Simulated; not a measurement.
**CdSnAs2 (II-IV-V2 ordering on zincblende lattice): optics runs under varied settings**

Aim: run 2 optics inputs for CdSnAs2 (II-IV-V2 ordering on zincblende lattice) as typed, and read from each log whether it ends well.

Method: plane waves, PAW; the settings change from run to run, as each input shows.

### Step 1. The structure to begin with

The structure is tetragonal, space group P-4m2 (No. 115). The conventional cell has a = 4.280 Å, b = 4.280 Å, c = 6.191 Å, α = 90.00°, β = 90.00°, γ = 90.00°. Cd (site symmetry -4m2) is surrounded by 4 As at 2.64 Å. As (site symmetry 2mm) is surrounded by 2 Cd at 2.64 Å and 2 Sn at 2.65 Å. Sn (site symmetry -4m2) is surrounded by 4 As at 2.65 Å.

As a file:

```cif
data_structure
_symmetry_space_group_name_H-M 'P-4m2'
_symmetry_Int_Tables_number 115
_cell_length_a 4.2805
_cell_length_b 4.2805
_cell_length_c 6.1909
_cell_angle_alpha 90.000
_cell_angle_beta 90.000
_cell_angle_gamma 90.000
_cell_volume 113.43
loop_
_atom_site_label
_atom_site_type_symbol
_atom_site_symmetry_multiplicity
_atom_site_Wyckoff_symbol
_atom_site_fract_x
_atom_site_fract_y
_atom_site_fract_z
_atom_site_occupancy
Cd1 Cd 1 a 0.00000 0.00000 0.00000 1
As1 As 2 g 0.00000 0.50000 0.24856 1
Sn1 Sn 1 c 0.50000 0.50000 0.50000 1
```

Cell and atoms come from an earlier r2SCAN relaxation.

### Step 2. Try 1

input.yaml

```yaml
crystal:
  lattice:
    - [4.2804973334, 0.0, 0.0]
    - [0.0, 4.2804973334, 0.0]
    - [0.0, 0.0, 6.1909296571]
  atoms:
    - { symbol: Cd, position: [0.0, 0.0, 0.0] }
    - { symbol: As, position: [0.0, 0.5, 0.2485587172] }
    - { symbol: Sn, position: [0.5, 0.5, 0.5] }
    - { symbol: As, position: [0.5, 0.0, 0.7514412828] }
kpoints:
  mp_grid: { grid: [4, 4, 2] }
hamiltonian:
  xc: pbesol
scf:
  occupations: { method: fermi_dirac, width: 0.02 }
output:
  optics:
    e_range: [0, 10]
    de: 0.05
    sigma: 0.05
    scissors: 0
    scheme: gaussian
    drude_damping: 0.1
    bands: scf
```

Started as:

```bash
$ dft run input.yaml --threads 4 --pin off --max-ram 3686MiB --backend cpu --events-out ev --progress --plain --runs-dir out
```

The program printed:

```text
Warning: RAYON_NUM_THREADS=4 ignored (pool sized by the plan → 4); use --threads N
Engine: dft, aarch64-unknown-linux-gnu
Pseudopotentials: kind: paw
Pseudopotential: Cd, paw, valence charge 20, recommended cutoff 420 eV (normal), Cd.paw
Pseudopotential: As, paw, valence charge 15, recommended cutoff 420 eV (normal), As.paw
Pseudopotential: Sn, paw, valence charge 14, recommended cutoff 420 eV (normal), Sn.paw
Functional definition: PBEsol
  exchange = pbesol_x
  correlation = pbesol_c
Crystal: 4 atoms, lattice volume = 113.434 Å³
Basis set: ecut = 420 eV, 2197 PW (Γ)
Bands: 39, of which v1, the nominal top of the filled ones, is band 32 counted from 1 (31 counted from 0)
Symmetry: 8 space group operations
Space group: P-4m2 (ITA 115), of the structure as read, at distance tolerance 4.8e-5 Å
k-points: 12 of 32
Non-local potential: Cd, projectors of the file, l = 0: 3, l = 1: 2, l = 2: 2, l = 3: 1
Non-local potential: As, projectors of the file, l = 0: 2, l = 1: 2, l = 2: 3, l = 3: 1
Non-local potential: Sn, projectors of the file, l = 0: 2, l = 1: 2, l = 2: 2, l = 3: 2
PAW form: soft (Blöchl's): semilocal exchange-correlation on the pseudo side does not see the compensation charge
PAW frozen core: Cd, regenerated for the run's functional, and the local potential with it (the file was generated under x = pbe(κ = 0.804, μ = 0.2195149727645171), c = pbe(β = 0.06672455060314922))
PAW frozen core: As, regenerated for the run's functional, and the local potential with it (the file was generated under x = pbe(κ = 0.804, μ = 0.2195149727645171), c = pbe(β = 0.06672455060314922))
PAW frozen core: Sn, regenerated for the run's functional, and the local potential with it (the file was generated under x = pbe(κ = 0.804, μ = 0.2195149727645171), c = pbe(β = 0.06672455060314922))
PAW one-centre angular grid: Cd, 590 points (default); XC on 64 Gauss nodes
PAW one-centre angular grid: As, 590 points (default); XC on 64 Gauss nodes
PAW one-centre angular grid: Sn, 590 points (default); XC on 64 Gauss nodes
Initial density: superposition of atomic densities (neutral atoms: chi_scale 0, normalization atom), corrected by the library's trained network
Initial wavefunctions: pseudopotential atomic-orbital guess
Functional: x = pbesol(κ = 0.804, μ = 0.12345679012345678), c = pbesol(β = 0.046)
SCF iter   1: F=—  HF=-23760.085342 eV  |F-HF|=—  |Δ(HF+E_count)|=         —  Δρ=4.47e-3  dr2=2.70e-2  ethr=1.77e-3  ⟨swp⟩=6.8  Hψ=1859  notcnv=0
preconditioner: auto → LDOS  [insulator: Δε(μ)=0.170 eV  Ē_g=14.444 eV  σ=0.020 eV  W_gap=0.75  n_scr=28 (ndim 8)  ℏωp=20.9 eV  f_vac=0.136  D(μ)=2.36/eV (n_scr^D=14)  ε∞_Penn≈3.1  β→1.0]
SCF iter   2: F=—  HF=-23760.081242 eV  |F-HF|=—  |Δ(HF+E_count)|=   4.10e-3  Δρ=3.31e-3  dr2=8.93e-3  ethr=4.22e-5  ⟨swp⟩=3.0  Hψ=1059  notcnv=0  defer=25
SCF iter   3: F=—  HF=-23760.077676 eV  |F-HF|=—  |Δ(HF+E_count)|=   3.57e-3  Δρ=7.16e-4  dr2=6.14e-4  ethr=1.39e-5  ⟨swp⟩=2.0  Hψ=886  notcnv=0  defer=25
SCF iter   4: F=—  HF=-23760.077457 eV  |F-HF|=—  |Δ(HF+E_count)|=   2.19e-4  Δρ=1.50e-4  dr2=2.81e-5  ethr=9.59e-7  ⟨swp⟩=2.0  Hψ=815  notcnv=0  defer=25
SCF iter   5: F=—  HF=-23760.077443 eV  |F-HF|=—  |Δ(HF+E_count)|=   1.36e-5  Δρ=4.57e-5  dr2=2.80e-6  ethr=4.39e-8  ⟨swp⟩=2.2  Hψ=655  notcnv=0  defer=25
SCF iter   6: F=—  HF=-23760.077432 eV  |F-HF|=—  |Δ(HF+E_count)|=   1.14e-5  Δρ=1.04e-5  dr2=7.91e-8  ethr=4.37e-9  ⟨swp⟩=2.0  Hψ=779  notcnv=0  defer=25
SCF iter   7: F=—  HF=-23760.077432 eV  |F-HF|=—  |Δ(HF+E_count)|=   5.75e-8  Δρ=2.30e-6  dr2=5.31e-9  ethr=1.24e-10  ⟨swp⟩=2.0  Hψ=779  notcnv=0  defer=25
SCF iter   8: F=—  HF=-23760.077432 eV  |F-HF|=—  |Δ(HF+E_count)|=   3.71e-9  Δρ=6.89e-7  dr2=6.03e-10  ethr=8.29e-12  ⟨swp⟩=2.0  Hψ=784  notcnv=0  defer=25
SCF iter   9: F=—  HF=-23760.077432 eV  |F-HF|=—  |Δ(HF+E_count)|=  7.28e-11  Δρ=1.47e-7  dr2=1.38e-11  ethr=1.00e-12  ⟨swp⟩=2.0  Hψ=779  notcnv=0  defer=25
SCF iter  10: F=-23760.077432 eV  HF=-23760.077432 eV  |F-HF|=3.64e-12  |Δ(HF+E_count)|=  3.64e-11  Δρ=2.56e-8  dr2=4.02e-13  ethr=1.00e-12  ⟨swp⟩=7.8  Hψ=1344  notcnv=0
SCF 1 converged in 10 iterations: F = -23760.077432 eV  dr2 = 4.02e-13
Optics k sum: 0 of 12 k-points
Optics k sum: 1 of 12 k-points
Optics k sum: 2 of 12 k-points
Optics k sum: 3 of 12 k-points
Optics k sum: 4 of 12 k-points
Optics k sum: 5 of 12 k-points
Optics k sum: 6 of 12 k-points
Optics k sum: 7 of 12 k-points
Optics k sum: 8 of 12 k-points
Optics k sum: 9 of 12 k-points
Optics k sum: 10 of 12 k-points
Optics k sum: 11 of 12 k-points
Optics k sum: 12 of 12 k-points
Optics k sum: 0 of 12 k-points
Optics k sum: 1 of 12 k-points
Optics k sum: 2 of 12 k-points
Optics k sum: 3 of 12 k-points
Optics k sum: 4 of 12 k-points
Optics k sum: 5 of 12 k-points
Optics k sum: 6 of 12 k-points
Optics k sum: 7 of 12 k-points
Optics k sum: 8 of 12 k-points
Optics k sum: 9 of 12 k-points
Optics k sum: 10 of 12 k-points
Optics k sum: 11 of 12 k-points
Optics k sum: 12 of 12 k-points
Optics k sum: 0 of 12 k-points
Optics k sum: 1 of 12 k-points
Optics k sum: 2 of 12 k-points
Optics k sum: 3 of 12 k-points
Optics k sum: 4 of 12 k-points
Optics k sum: 5 of 12 k-points
Optics k sum: 6 of 12 k-points
Optics k sum: 7 of 12 k-points
Optics k sum: 8 of 12 k-points
Optics k sum: 9 of 12 k-points
Optics k sum: 10 of 12 k-points
Optics k sum: 11 of 12 k-points
Optics k sum: 12 of 12 k-points
Optics k sum: 0 of 12 k-points
Optics k sum: 1 of 12 k-points
Optics k sum: 2 of 12 k-points
Optics k sum: 3 of 12 k-points
Optics k sum: 4 of 12 k-points
Optics k sum: 5 of 12 k-points
Optics k sum: 6 of 12 k-points
Optics k sum: 7 of 12 k-points
Optics k sum: 8 of 12 k-points
Optics k sum: 9 of 12 k-points
Optics k sum: 10 of 12 k-points
Optics k sum: 11 of 12 k-points
Optics k sum: 12 of 12 k-points
SCF converged after 10 iterations
Free energy (F): -23760.077432 eV
Harris-Foulkes:  -23760.077432 eV  (|F-HF|=3.64e-12)
Internal energy: -23760.074496 eV  (E = F + TS)
E sigma→0 (E₀):  -23760.075964 eV
Entropy (-TS):   -0.002935 eV (-0.734 meV/atom)
Fermi energy:    7.982352 eV
--- Per-component energies (eV) ---
  E_band       = -1151.665575
  E_kinetic    = 897.624259
  E_local      = -8947.574628  (includes V_loc(G=0)·N_el)
  E_nonlocal   = -1330.954451
  E_hartree    = 4568.755069
  E_xc         = -710.909054
  E_vxc        = -475.056855  (∫ρ·V_xc dr)
  E_paw        = -11665.631403  (= ΣΔE_a)
  E_vpaw       = -433.214067  (= ΣTr[D̂ρ^β])
  E_aug_tail   = 0.000028  (compensation charges beyond the density's cutoff)
  E_ewald      = -6573.943972
  E_core_change = 2.559657  (= ΣΔE_core)
  E_smearing   = -0.002935  (= −TS)
  E_closure    = 0.000000  (closes the sum)
  Σ components = -23760.077432   (vs F -23760.077432, Δ=0.00e0)
--- Band table (eV; the first three rows and the last of 12) ---
  k-point 0: bands = ["-94.1342", "-55.2287", "-55.2287", "-55.2079", "-27.2233", "-27.2231", "-27.2219", "-27.2219", "-27.1694", "-27.1690", "-27.1410", "-27.1410", "-27.1303", "-27.1301", "-13.5077", "-13.5013", "-13.5013", "-13.4775", "-13.4418", "-4.0449", "-2.5896", "-0.3243", "-0.3243", "-0.2127", "-0.1051", "-0.0077", "1.7375", "5.4574", "5.4574", "7.3013", "7.8912", "8.1291", "8.1291", "9.0543", "10.3035", "11.5108", "11.5108", "12.0679", "15.1284"]
  k-point 1: bands = ["-94.1342", "-55.2287", "-55.2287", "-55.2079", "-27.2233", "-27.2231", "-27.2219", "-27.2219", "-27.1692", "-27.1692", "-27.1410", "-27.1410", "-27.1303", "-27.1301", "-13.5077", "-13.5013", "-13.5013", "-13.4773", "-13.4418", "-3.7894", "-2.9477", "-0.4775", "-0.3319", "-0.3319", "-0.1790", "-0.1051", "3.3293", "4.8529", "5.9029", "5.9029", "7.1491", "7.1491", "9.1781", "9.5124", "11.1835", "11.6536", "13.1097", "13.1097", "14.4448"]
  k-point 2: bands = ["-94.1342", "-55.2287", "-55.2287", "-55.2079", "-27.2231", "-27.2229", "-27.2220", "-27.2219", "-27.1694", "-27.1691", "-27.1411", "-27.1410", "-27.1302", "-27.1300", "-13.5108", "-13.5009", "-13.4968", "-13.4747", "-13.4438", "-3.7296", "-2.5980", "-0.3696", "-0.3182", "-0.1483", "-0.1332", "0.0544", "1.7169", "4.4617", "5.5006", "5.7753", "6.7777", "7.9599", "8.8711", "10.5382", "11.4888", "11.7686", "12.0149", "13.1964", "15.1790"]
  k-point 11: bands = ["-94.1342", "-55.2288", "-55.2288", "-55.2078", "-27.2226", "-27.2226", "-27.2221", "-27.2221", "-27.1694", "-27.1694", "-27.1413", "-27.1413", "-27.1297", "-27.1297", "-13.5149", "-13.5149", "-13.4699", "-13.4694", "-13.4505", "-2.5555", "-2.5555", "-0.2545", "-0.2112", "-0.1023", "0.2070", "0.2070", "0.3541", "3.8997", "4.4825", "5.0466", "5.0466", "5.5390", "10.7646", "11.6656", "11.6656", "12.9576", "12.9576", "13.0709", "13.3420"]
```

It took 40 s on 4 threads of Arm Neoverse N1, shared host; peak memory 0.81 GiB.

optics.tsv begins:

```
# eps2_relative_error = 0.0082
# drude_weight_relative_error = 0.2164
# drude_damping_ev = 1e-1
# drude_plasma_energy_squared_ev2(xx yy zz xy xz yz) = 0.694638 0.694638 0.490739 0.000000 -0.000000 0.000000
# drude_plasma_energy_ev(xx yy zz) = 0.833449 0.833449 0.700527
# f_sum_n_eff(xx yy zz) = 15.221373 15.221373 15.339502 of n_electrons = 64.000000
# n_bands = 39
# valid_up_to_ev = 5.418293
```

The dielectric function from optics.tsv (yy equals xx), one row in 4 (narrow peaks fall between the rows), cut at 5.4 eV, above which the bands summed leave lines out:

```csv
E (eV),ε₂ xx,ε₂ zz,ε₁ xx,ε₁ zz
0.05,117.95,85.29,-28.23,-7.83
0.25,8.73,10.18,11.57,16.05
0.45,6.99,8.10,17.63,17.95
0.65,9.07,7.97,18.65,18.05
0.85,15.06,8.77,15.38,18.50
1.05,11.51,11.29,9.93,18.95
1.25,9.67,18.20,9.06,15.78
1.45,6.96,14.17,8.53,8.77
1.65,5.49,12.07,9.93,7.73
1.85,5.44,9.79,12.08,7.11
2.05,7.36,8.28,12.57,7.42
2.25,8.19,7.32,12.67,8.37
2.45,9.27,7.56,12.81,10.00
2.65,10.36,8.15,13.30,10.63
2.85,13.36,8.47,14.58,12.33
3.05,19.26,13.35,10.65,15.68
3.25,18.05,18.59,6.56,10.27
3.45,16.02,18.63,4.10,6.84
3.65,18.11,19.00,2.88,5.23
3.85,15.91,20.92,-2.27,-1.91
4.05,13.16,14.79,-1.51,-3.45
4.25,11.10,13.64,-1.84,-2.79
4.45,11.93,12.59,-0.38,-3.74
4.65,11.34,10.79,-2.62,-4.82
4.85,9.88,8.66,-2.21,-4.47
5.05,11.11,7.79,-2.98,-2.99
5.25,9.72,9.26,-5.89,-3.09
```

Tallest peaks of ε₂ in the range shown (mean of the periodic axes): 17.6 at 3.10 eV, 18.2 at 3.25 eV, 18.9 at 3.75 eV.

### Step 3. Try 2

input.yaml: that of step 2 with these lines changed.

```diff
@@ -18,8 +18,13 @@
   optics:
-    e_range: [0, 10]
-    de: 0.05
-    sigma: 0.05
+    e_range: [2, 15]
+    de: 0.2
+    sigma: 0.15
     scissors: 0
-    scheme: gaussian
+    scheme: fermi_dirac
     drude_damping: 0.1
-    bands: scf
+    bands: auto
+    kdotp_interpolation: "off"
+  write_density: true
+  write_potential: true
+  elf: true
+  volumetric_format: npy
```

Started as:

```bash
$ dft run input.yaml --threads 4 --pin off --max-ram 3686MiB --backend cpu --events-out ev --progress --plain --runs-dir out
```

The program printed:

```text
Warning: RAYON_NUM_THREADS=4 ignored (pool sized by the plan → 4); use --threads N
Engine: dft, aarch64-unknown-linux-gnu
Pseudopotentials: kind: paw
Pseudopotential: Cd, paw, valence charge 20, recommended cutoff 420 eV (normal), Cd.paw
Pseudopotential: As, paw, valence charge 15, recommended cutoff 420 eV (normal), As.paw
Pseudopotential: Sn, paw, valence charge 14, recommended cutoff 420 eV (normal), Sn.paw
Functional definition: PBEsol
  exchange = pbesol_x
  correlation = pbesol_c
Crystal: 4 atoms, lattice volume = 113.434 Å³
Basis set: ecut = 420 eV, 2197 PW (Γ)
Bands: 39, of which v1, the nominal top of the filled ones, is band 32 counted from 1 (31 counted from 0)
Symmetry: 8 space group operations
Space group: P-4m2 (ITA 115), of the structure as read, at distance tolerance 4.8e-5 Å
k-points: 12 of 32
Non-local potential: Cd, projectors of the file, l = 0: 3, l = 1: 2, l = 2: 2, l = 3: 1
Non-local potential: As, projectors of the file, l = 0: 2, l = 1: 2, l = 2: 3, l = 3: 1
Non-local potential: Sn, projectors of the file, l = 0: 2, l = 1: 2, l = 2: 2, l = 3: 2
PAW form: soft (Blöchl's): semilocal exchange-correlation on the pseudo side does not see the compensation charge
PAW frozen core: Cd, regenerated for the run's functional, and the local potential with it (the file was generated under x = pbe(κ = 0.804, μ = 0.2195149727645171), c = pbe(β = 0.06672455060314922))
PAW frozen core: As, regenerated for the run's functional, and the local potential with it (the file was generated under x = pbe(κ = 0.804, μ = 0.2195149727645171), c = pbe(β = 0.06672455060314922))
PAW frozen core: Sn, regenerated for the run's functional, and the local potential with it (the file was generated under x = pbe(κ = 0.804, μ = 0.2195149727645171), c = pbe(β = 0.06672455060314922))
PAW one-centre angular grid: Cd, 590 points (default); XC on 64 Gauss nodes
PAW one-centre angular grid: As, 590 points (default); XC on 64 Gauss nodes
PAW one-centre angular grid: Sn, 590 points (default); XC on 64 Gauss nodes
Initial density: superposition of atomic densities (neutral atoms: chi_scale 0, normalization atom), corrected by the library's trained network
Initial wavefunctions: pseudopotential atomic-orbital guess
Functional: x = pbesol(κ = 0.804, μ = 0.12345679012345678), c = pbesol(β = 0.046)
SCF iter   1: F=—  HF=-23760.085342 eV  |F-HF|=—  |Δ(HF+E_count)|=         —  Δρ=4.47e-3  dr2=2.70e-2  ethr=1.77e-3  ⟨swp⟩=6.8  Hψ=1859  notcnv=0
preconditioner: auto → LDOS  [insulator: Δε(μ)=0.170 eV  Ē_g=14.444 eV  σ=0.020 eV  W_gap=0.75  n_scr=28 (ndim 8)  ℏωp=20.9 eV  f_vac=0.136  D(μ)=2.36/eV (n_scr^D=14)  ε∞_Penn≈3.1  β→1.0]
SCF iter   2: F=—  HF=-23760.081242 eV  |F-HF|=—  |Δ(HF+E_count)|=   4.10e-3  Δρ=3.31e-3  dr2=8.93e-3  ethr=4.22e-5  ⟨swp⟩=3.0  Hψ=1059  notcnv=0  defer=25
SCF iter   3: F=—  HF=-23760.077676 eV  |F-HF|=—  |Δ(HF+E_count)|=   3.57e-3  Δρ=7.16e-4  dr2=6.14e-4  ethr=1.39e-5  ⟨swp⟩=2.0  Hψ=886  notcnv=0  defer=25
SCF iter   4: F=—  HF=-23760.077457 eV  |F-HF|=—  |Δ(HF+E_count)|=   2.19e-4  Δρ=1.50e-4  dr2=2.81e-5  ethr=9.59e-7  ⟨swp⟩=2.0  Hψ=815  notcnv=0  defer=25
SCF iter   5: F=—  HF=-23760.077443 eV  |F-HF|=—  |Δ(HF+E_count)|=   1.36e-5  Δρ=4.57e-5  dr2=2.80e-6  ethr=4.39e-8  ⟨swp⟩=2.2  Hψ=655  notcnv=0  defer=25
SCF iter   6: F=—  HF=-23760.077432 eV  |F-HF|=—  |Δ(HF+E_count)|=   1.14e-5  Δρ=1.04e-5  dr2=7.91e-8  ethr=4.37e-9  ⟨swp⟩=2.0  Hψ=779  notcnv=0  defer=25
SCF iter   7: F=—  HF=-23760.077432 eV  |F-HF|=—  |Δ(HF+E_count)|=   5.75e-8  Δρ=2.30e-6  dr2=5.31e-9  ethr=1.24e-10  ⟨swp⟩=2.0  Hψ=779  notcnv=0  defer=25
SCF iter   8: F=—  HF=-23760.077432 eV  |F-HF|=—  |Δ(HF+E_count)|=   3.71e-9  Δρ=6.89e-7  dr2=6.03e-10  ethr=8.29e-12  ⟨swp⟩=2.0  Hψ=784  notcnv=0  defer=25
SCF iter   9: F=—  HF=-23760.077432 eV  |F-HF|=—  |Δ(HF+E_count)|=  7.28e-11  Δρ=1.47e-7  dr2=1.38e-11  ethr=1.00e-12  ⟨swp⟩=2.0  Hψ=779  notcnv=0  defer=25
SCF iter  10: F=-23760.077432 eV  HF=-23760.077432 eV  |F-HF|=3.64e-12  |Δ(HF+E_count)|=  3.64e-11  Δρ=2.56e-8  dr2=4.02e-13  ethr=1.00e-12  ⟨swp⟩=7.8  Hψ=1344  notcnv=0
SCF 1 converged in 10 iterations: F = -23760.077432 eV  dr2 = 4.02e-13
NSCF: frozen V_eff on 12 k-points
SCF converged after 10 iterations
Free energy (F): -23760.077432 eV
Harris-Foulkes:  -23760.077432 eV  (|F-HF|=3.64e-12)
Internal energy: -23760.074496 eV  (E = F + TS)
E sigma→0 (E₀):  -23760.075964 eV
Entropy (-TS):   -0.002935 eV (-0.734 meV/atom)
Fermi energy:    7.982352 eV
--- Per-component energies (eV) ---
  E_band       = -1151.665575
  E_kinetic    = 897.624259
  E_local      = -8947.574628  (includes V_loc(G=0)·N_el)
  E_nonlocal   = -1330.954451
  E_hartree    = 4568.755069
  E_xc         = -710.909054
  E_vxc        = -475.056855  (∫ρ·V_xc dr)
  E_paw        = -11665.631403  (= ΣΔE_a)
  E_vpaw       = -433.214067  (= ΣTr[D̂ρ^β])
  E_aug_tail   = 0.000028  (compensation charges beyond the density's cutoff)
  E_ewald      = -6573.943972
  E_core_change = 2.559657  (= ΣΔE_core)
  E_smearing   = -0.002935  (= −TS)
  E_closure    = 0.000000  (closes the sum)
  Σ components = -23760.077432   (vs F -23760.077432, Δ=0.00e0)
--- Band table (eV; the first three rows and the last of 12) ---
  k-point 0: bands = ["-94.1342", "-55.2287", "-55.2287", "-55.2079", "-27.2233", "-27.2231", "-27.2219", "-27.2219", "-27.1694", "-27.1690", "-27.1410", "-27.1410", "-27.1303", "-27.1301", "-13.5077", "-13.5013", "-13.5013", "-13.4775", "-13.4418", "-4.0449", "-2.5896", "-0.3243", "-0.3243", "-0.2127", "-0.1051", "-0.0077", "1.7375", "5.4574", "5.4574", "7.3013", "7.8912", "8.1291", "8.1291", "9.0543", "10.3035", "11.5108", "11.5108", "12.0679", "15.1284"]
  k-point 1: bands = ["-94.1342", "-55.2287", "-55.2287", "-55.2079", "-27.2233", "-27.2231", "-27.2219", "-27.2219", "-27.1692", "-27.1692", "-27.1410", "-27.1410", "-27.1303", "-27.1301", "-13.5077", "-13.5013", "-13.5013", "-13.4773", "-13.4418", "-3.7894", "-2.9477", "-0.4775", "-0.3319", "-0.3319", "-0.1790", "-0.1051", "3.3293", "4.8529", "5.9029", "5.9029", "7.1491", "7.1491", "9.1781", "9.5124", "11.1835", "11.6536", "13.1097", "13.1097", "14.4448"]
  k-point 2: bands = ["-94.1342", "-55.2287", "-55.2287", "-55.2079", "-27.2231", "-27.2229", "-27.2220", "-27.2219", "-27.1694", "-27.1691", "-27.1411", "-27.1410", "-27.1302", "-27.1300", "-13.5108", "-13.5009", "-13.4968", "-13.4747", "-13.4438", "-3.7296", "-2.5980", "-0.3696", "-0.3182", "-0.1483", "-0.1332", "0.0544", "1.7169", "4.4617", "5.5006", "5.7753", "6.7777", "7.9599", "8.8711", "10.5382", "11.4888", "11.7686", "12.0149", "13.1964", "15.1790"]
  k-point 11: bands = ["-94.1342", "-55.2288", "-55.2288", "-55.2078", "-27.2226", "-27.2226", "-27.2221", "-27.2221", "-27.1694", "-27.1694", "-27.1413", "-27.1413", "-27.1297", "-27.1297", "-13.5149", "-13.5149", "-13.4699", "-13.4694", "-13.4505", "-2.5555", "-2.5555", "-0.2545", "-0.2112", "-0.1023", "0.2070", "0.2070", "0.3541", "3.8997", "4.4825", "5.0466", "5.0466", "5.5390", "10.7646", "11.6656", "11.6656", "12.9576", "12.9576", "13.0709", "13.3420"]
```

It took 21 s on 4 threads of Arm Neoverse N1, shared host; peak memory 0.9 GiB.

Its numbers aren't used.

### Step 4. Summary

```tsv
try	settings	ended	result	fault	time
1	PBEsol, 4×4×2, gaussian width 0.05 eV, scissors 0 eV	converged	tallest peak of ε₂: 18.9 at 3.75 eV (complete to 5.4 eV)		40 s
2	PBEsol, 4×4×2, fermi-dirac width 0.15 eV, scissors 0 eV	ended, no usable result		the result files are incomplete	21 s
```

**Reading.** 1 converged, 1 ended, no usable result. These numbers test the settings; they aren't properties of the solid.
